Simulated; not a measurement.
# TlAgI2: the cost of one run

Program: an electronic-structure code. Level of theory: DFT PBE, scalar-relativistic, plane waves, PAW. These are calculated values, not measurements.

**1. The system as given**

The structure is tetragonal, space group I4/mcm (No. 140). Conventional cell: a = 8.340 Å, b = 8.340 Å, c = 7.660 Å, α = 90.00°, β = 90.00°, γ = 90.00°. Tl (site symmetry 422) has 8 I at 3.61 Å and 2 Tl at 3.83 Å as nearest neighbours. Ag (site symmetry -42m) is surrounded by 4 I at 2.88 Å. I (site symmetry m2m) is surrounded by 2 Ag at 2.88 Å and 4 Tl at 3.61 Å.

As a file:

```cif
data_structure
_symmetry_space_group_name_H-M 'P 1'
_symmetry_Int_Tables_number 1
_cell_length_a 7.0318
_cell_length_b 7.0318
_cell_length_c 7.0318
_cell_angle_alpha 107.257
_cell_angle_beta 107.257
_cell_angle_gamma 113.996
_cell_volume 266.40
loop_
_atom_site_label
_atom_site_type_symbol
_atom_site_fract_x
_atom_site_fract_y
_atom_site_fract_z
_atom_site_occupancy
Tl1 Tl 0.25000 0.25000 0.00000 1
Tl2 Tl 0.75000 0.75000 0.00000 1
Ag1 Ag 0.25000 0.75000 0.50000 1
Ag2 Ag 0.75000 0.25000 0.50000 1
I1 I 0.68200 0.18200 0.86400 1
I2 I 0.18200 0.31800 0.50000 1
I3 I 0.31800 0.81800 0.13600 1
I4 I 0.81800 0.68200 0.50000 1
```

The structure comes from the Crystallography Open Database.

**2. Ground state at the listed geometry**

input.yaml

```yaml
crystal:
  lattice:
    - [-4.17, 4.17, 3.83]
    - [4.17, -4.17, 3.83]
    - [4.17, 4.17, -3.83]
  atoms:
    - { symbol: Tl, position: [0.25, 0.25, 0.0] }
    - { symbol: Tl, position: [0.75, 0.75, 0.0] }
    - { symbol: Ag, position: [0.25, 0.75, 0.5] }
    - { symbol: Ag, position: [0.75, 0.25, 0.5] }
    - { symbol: I, position: [0.682, 0.182, 0.864] }
    - { symbol: I, position: [0.182, 0.318, 0.5] }
    - { symbol: I, position: [0.318, 0.818, 0.136] }
    - { symbol: I, position: [0.818, 0.682, 0.5] }
basis:
  ecutwfc: 420
  fft_grid_basis: typed
kpoints:
  mp_grid: { grid: [6, 6, 6] }
hamiltonian:
  xc: pbe
  pseudopotentials: { kind: paw }
scf:
  occupations: { method: gaussian, width: 0.05 }
output:
  forces: true
  stress: true
  eigenvalues: true
  bader: true
  write_density: true
  volumetric_format: npy
  elf: true
```

On the command line:

```
$ dft run input.yaml --threads 2 --pin off --max-ram 4096MiB --backend cpu --events-out ev --progress --plain --runs-dir out
```

**Question.** How long does this run take on 2 threads of Arm Neoverse N1, shared host, and how much memory does it need?

About 74 s, with a peak of 0.85 GiB.
